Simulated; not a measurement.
# Ti2GaC: the cost of one run

Method: DFT PBE, scalar-relativistic, plane waves, PAW.


1 further run of the same task is left out (it didn't finish).

### 1 The system as given

Symmetry: I4/mcm, No. 140, tetragonal system. Conventional cell: a = 6.633 Å, b = 6.633 Å, c = 5.160 Å, α = 90.00°, β = 90.00°, γ = 90.00°. Ti (site symmetry m2m) is surrounded by 2 Ga at 2.03 Å and 4 C at 2.79 Å. Ga (site symmetry -42m) has 4 Ti at 2.03 Å in its first shell of neighbours. Around C (site symmetry 422) lie 2 C at 2.58 Å and 8 Ti at 2.79 Å.

Structure file:

```
CELL_PARAMETERS angstrom
-3.31646 3.31646 2.57983
3.31646 -3.31646 2.57983
3.31646 3.31646 -2.57983
ATOMIC_POSITIONS crystal
Ti 0.16670 0.66670 0.83340
Ti 0.66670 0.83330 0.50000
Ti 0.83330 0.33330 0.16660
Ti 0.33330 0.16670 0.50000
Ga 0.25000 0.75000 0.50000
Ga 0.75000 0.25000 0.50000
C 0.75000 0.75000 0.00000
C 0.25000 0.25000 0.00000
```

(A quick probe on a coarse mesh, which set the mesh and smearing, is not shown.)

### 3 Rough relaxation on the coarse mesh

input.yaml reads:

```yaml
crystal:
  lattice:
    - [-3.3164642303, 3.3164642303, 2.5798347382]
    - [3.3164642303, -3.3164642303, 2.5798347382]
    - [3.3164642303, 3.3164642303, -2.5798347382]
  atoms:
    - { symbol: Ti, position: [0.1667, 0.6667, 0.8334] }
    - { symbol: Ti, position: [0.6667, 0.8333, 0.5] }
    - { symbol: Ti, position: [0.8333, 0.3333, 0.1666] }
    - { symbol: Ti, position: [0.3333, 0.1667, 0.5] }
    - { symbol: Ga, position: [0.25, 0.75, 0.5] }
    - { symbol: Ga, position: [0.75, 0.25, 0.5] }
    - { symbol: C, position: [0.75, 0.75, 0.0] }
    - { symbol: C, position: [0.25, 0.25, 0.0] }
basis:
  ecutwfc: 420
kpoints:
  mp_grid: { grid: [4, 4, 4] }
hamiltonian:
  xc: pbe
scf:
  occupations: { method: gaussian, width: 0.1 }
  lower_state_search: "off"
output:
  forces: true
  stress: true
  eigenvalues: true
relax:
  adjacent_minimum: "off"
  f_tol: 0.04
  max_steps: 70
  cell: { stress_tol: 0.4 }
```

Command:

```
$ dft run input.yaml --threads 1 --pin off --max-ram 2560MiB --backend cpu --events-out ev --progress --plain --runs-dir out
```

What time and memory should one allow on 1 thread of Oxide Virtual Turin-like (Zen 5), shared host?

About 51 s, with a peak of 0.48 GiB.
